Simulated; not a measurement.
# WCF: one candidate of a structure search, part 2 of 2

Where does this trial cell of WCF go when cell and atoms are let free?

DFT PBE, scalar-relativistic, plane waves, PAW.

## 4. Full relaxation

The end of the coarse run is made exact in the group found at a tolerance of 0.06 Å and reduced to its primitive cell.

Input file input.yaml:

```yaml
crystal:
  lattice:
    - [3.4281637979, 0.0, 0.0]
    - [-1.714081899, 2.9688769374, 0.0]
    - [0.0, 0.0, 7.5012622571]
  atoms:
    - { symbol: W, position: [0.3333333333, 0.6666666667, 0.25], spin: 0.45 }
    - { symbol: W, position: [0.6666666667, 0.3333333333, 0.75], spin: 0.45 }
    - { symbol: C, position: [0.3333333333, 0.6666666667, 0.75] }
    - { symbol: C, position: [0.6666666667, 0.3333333333, 0.25] }
    - { symbol: F, position: [0.0, 0.0, 0.0] }
    - { symbol: F, position: [0.0, 0.0, 0.5] }
basis:
  ecutwfc: 420
kpoints:
  mp_grid: { grid: [12, 12, 6] }
hamiltonian:
  xc: pbe
scf:
  occupations: { method: gaussian, width: 0.1 }
output:
  forces: true
  stress: true
  eigenvalues: true
  populations: true
magnetization:
  spin_polarized: true
relax:
  adjacent_minimum: "off"
  f_tol: 0.01
  max_steps: 80
  cell: { stress_tol: 0.05 }
```

On the command line:

```sh
$ dft run input.yaml --threads 1 --pin off --max-ram 2048MiB --backend cpu --events-out ev --progress --plain --runs-dir out
```

Output, shortened:

```text
Warning: RAYON_NUM_THREADS=1 ignored (pool sized by the plan → 1); use --threads N
[...]
Pseudopotentials: kind: paw
Pseudopotential: W, paw, valence charge 14, recommended cutoff 420 eV (normal), W.paw
Pseudopotential: C, paw, valence charge 4, recommended cutoff 420 eV (normal), C.paw
Pseudopotential: F, paw, valence charge 7, recommended cutoff 420 eV (normal), F.paw
Functional definition: PBE
[...]
Crystal: 6 atoms, lattice volume = 76.346 Å³
Basis set: ecut = 420 eV, 1453 PW (Γ), exchange–correlation on 48×48×108 points (8 copies of the dense FFT grid, shifted against one another)
Bands: 32, of which v1, the nominal top of the filled ones, is band 25 counted from 1 (24 counted from 0)
Symmetry: 24 space group operations
Space group: P63/mmc (ITA 194), of the structure as read, at distance tolerance 4.2e-5 Å
Magnetic group: BNS 194.263 (UNI 1493), of the structure as read, at distance tolerance 4.2e-5 Å
[...]
  cell:  # Å, volume = 76.7058 Å³
    - [3.4217765128855313, 2.8813807733721927e-11, 5.70660015468254e-34]
    - [-1.710888256467719, 2.9633453862173935, 1.3025236957291785e-34]
    - [9.08128971009153e-34, 1.0216450923852972e-33, 7.56474810536081]
  atoms:
    - { symbol: W, position: [0.33333333333333337, 0.6666666666666666, 0.25] }
    - { symbol: W, position: [0.6666666666666666, 0.3333333333333333, 0.7500000000000001] }
    - { symbol: C, position: [0.33333333333333337, 0.6666666666666666, 0.7500000000000001] }
    - { symbol: C, position: [0.6666666666666666, 0.3333333333333333, 0.25] }
    - { symbol: F, position: [5.129446613621235e-34, -3.0993757855898864e-34, -5.86596600888056e-35] }
    - { symbol: F, position: [5.029091359589155e-34, -1.8019626660605337e-34, 0.5] }
--- Löwdin populations: 6 sites ---
  site symbol       q [e]    m [muB]
     0      W     12.7711     0.7825
     1      W     12.7711     0.7825
     2      C      4.6261    -0.1011
     3      C      4.6261    -0.1011
     4      F      7.5170    -0.0054
     5      F      7.5170    -0.0054
  spilling = 0.003432 (of n_electrons = 50.000000)
```

It took 44 s on 1 thread of Intel Xeon 6975P-C (Granite Rapids), shared host; peak memory 0.6 GiB.

The steps of the relaxation:

```csv
step,energy from step 1 (eV/cell),largest force component (eV/Å),pressure (GPa),volume (Å³)
1,0.0000,0.0000,-0.30,76.35
2,-0.0005,0.0000,-0.10,76.55
3,-0.0003,0.0000,-0.03,76.71
4,-0.0015,0.0000,0.00,76.71
```

Step 1 is the start. Step 4 repeats the geometry before it on a plane-wave basis chosen anew for that cell, so its energy need not be comparable with the rows above.

|  | before | after | change |
| --- | --- | --- | --- |
| a (Å) | 3.428 | 3.422 | -0.2 % |
| b (Å) | 3.428 | 3.422 | -0.2 % |
| c (Å) | 7.501 | 7.565 | +0.8 % |
| volume (Å³/atom) | 12.72 | 12.78 | +0.5 % |
| shortest distance (Å) | 1.979 | 1.976 | -0.2 % |
| space group (0.01 Å) | P6_3/mmc | P6_3/mmc | same |

The run keeps the 24 symmetry operations of the start, so it could not have lowered the symmetry.

Site by site:

```tsv
atom	moment in the atom's sphere (μB)	Löwdin electrons
W1	0.33	12.77
W2	0.33	12.77
C3	-0.06	4.63
C4	-0.06	4.63
F5	0.01	7.52
F6	0.01	7.52
```

The Löwdin counts miss 0.17 of the 50 electrons, which the atomic orbitals do not span, so they are no charges.

## 5. Summary of results

The summary covers parts 1 to 2. Changes of volume or cell count from the first structure of part 1.

```
                                                              quantity                                                                       value
                                symmetry at the end (tolerance 0.05 Å)                                              space group P6_3/mmc (No. 194)
                                                     conventional cell  a = 3.422 Å, b = 3.422 Å, c = 7.565 Å, α = 90.00°, β = 90.00°, γ = 120.00°
                                                                volume                                                               12.78 Å³/atom
energy over the elements (uncorrected; H, N, O, F and Cl as molecules)                                                               +0.31 eV/atom
                                                       gap on the mesh                                                                none (metal)
                                                          total moment                                                                1.36 μB/cell
```

What this shows: The space group P6_3/mmc (No. 194) is kept, and the volume per atom shrinks by 13.2 % from the first guess. With a positive formation energy it can't be a ground state. No finished test with a distortion of lower symmetry is shown, so the end may be a saddle point. The runs treat W without spin-orbit coupling. Other magnetic orders were not searched.
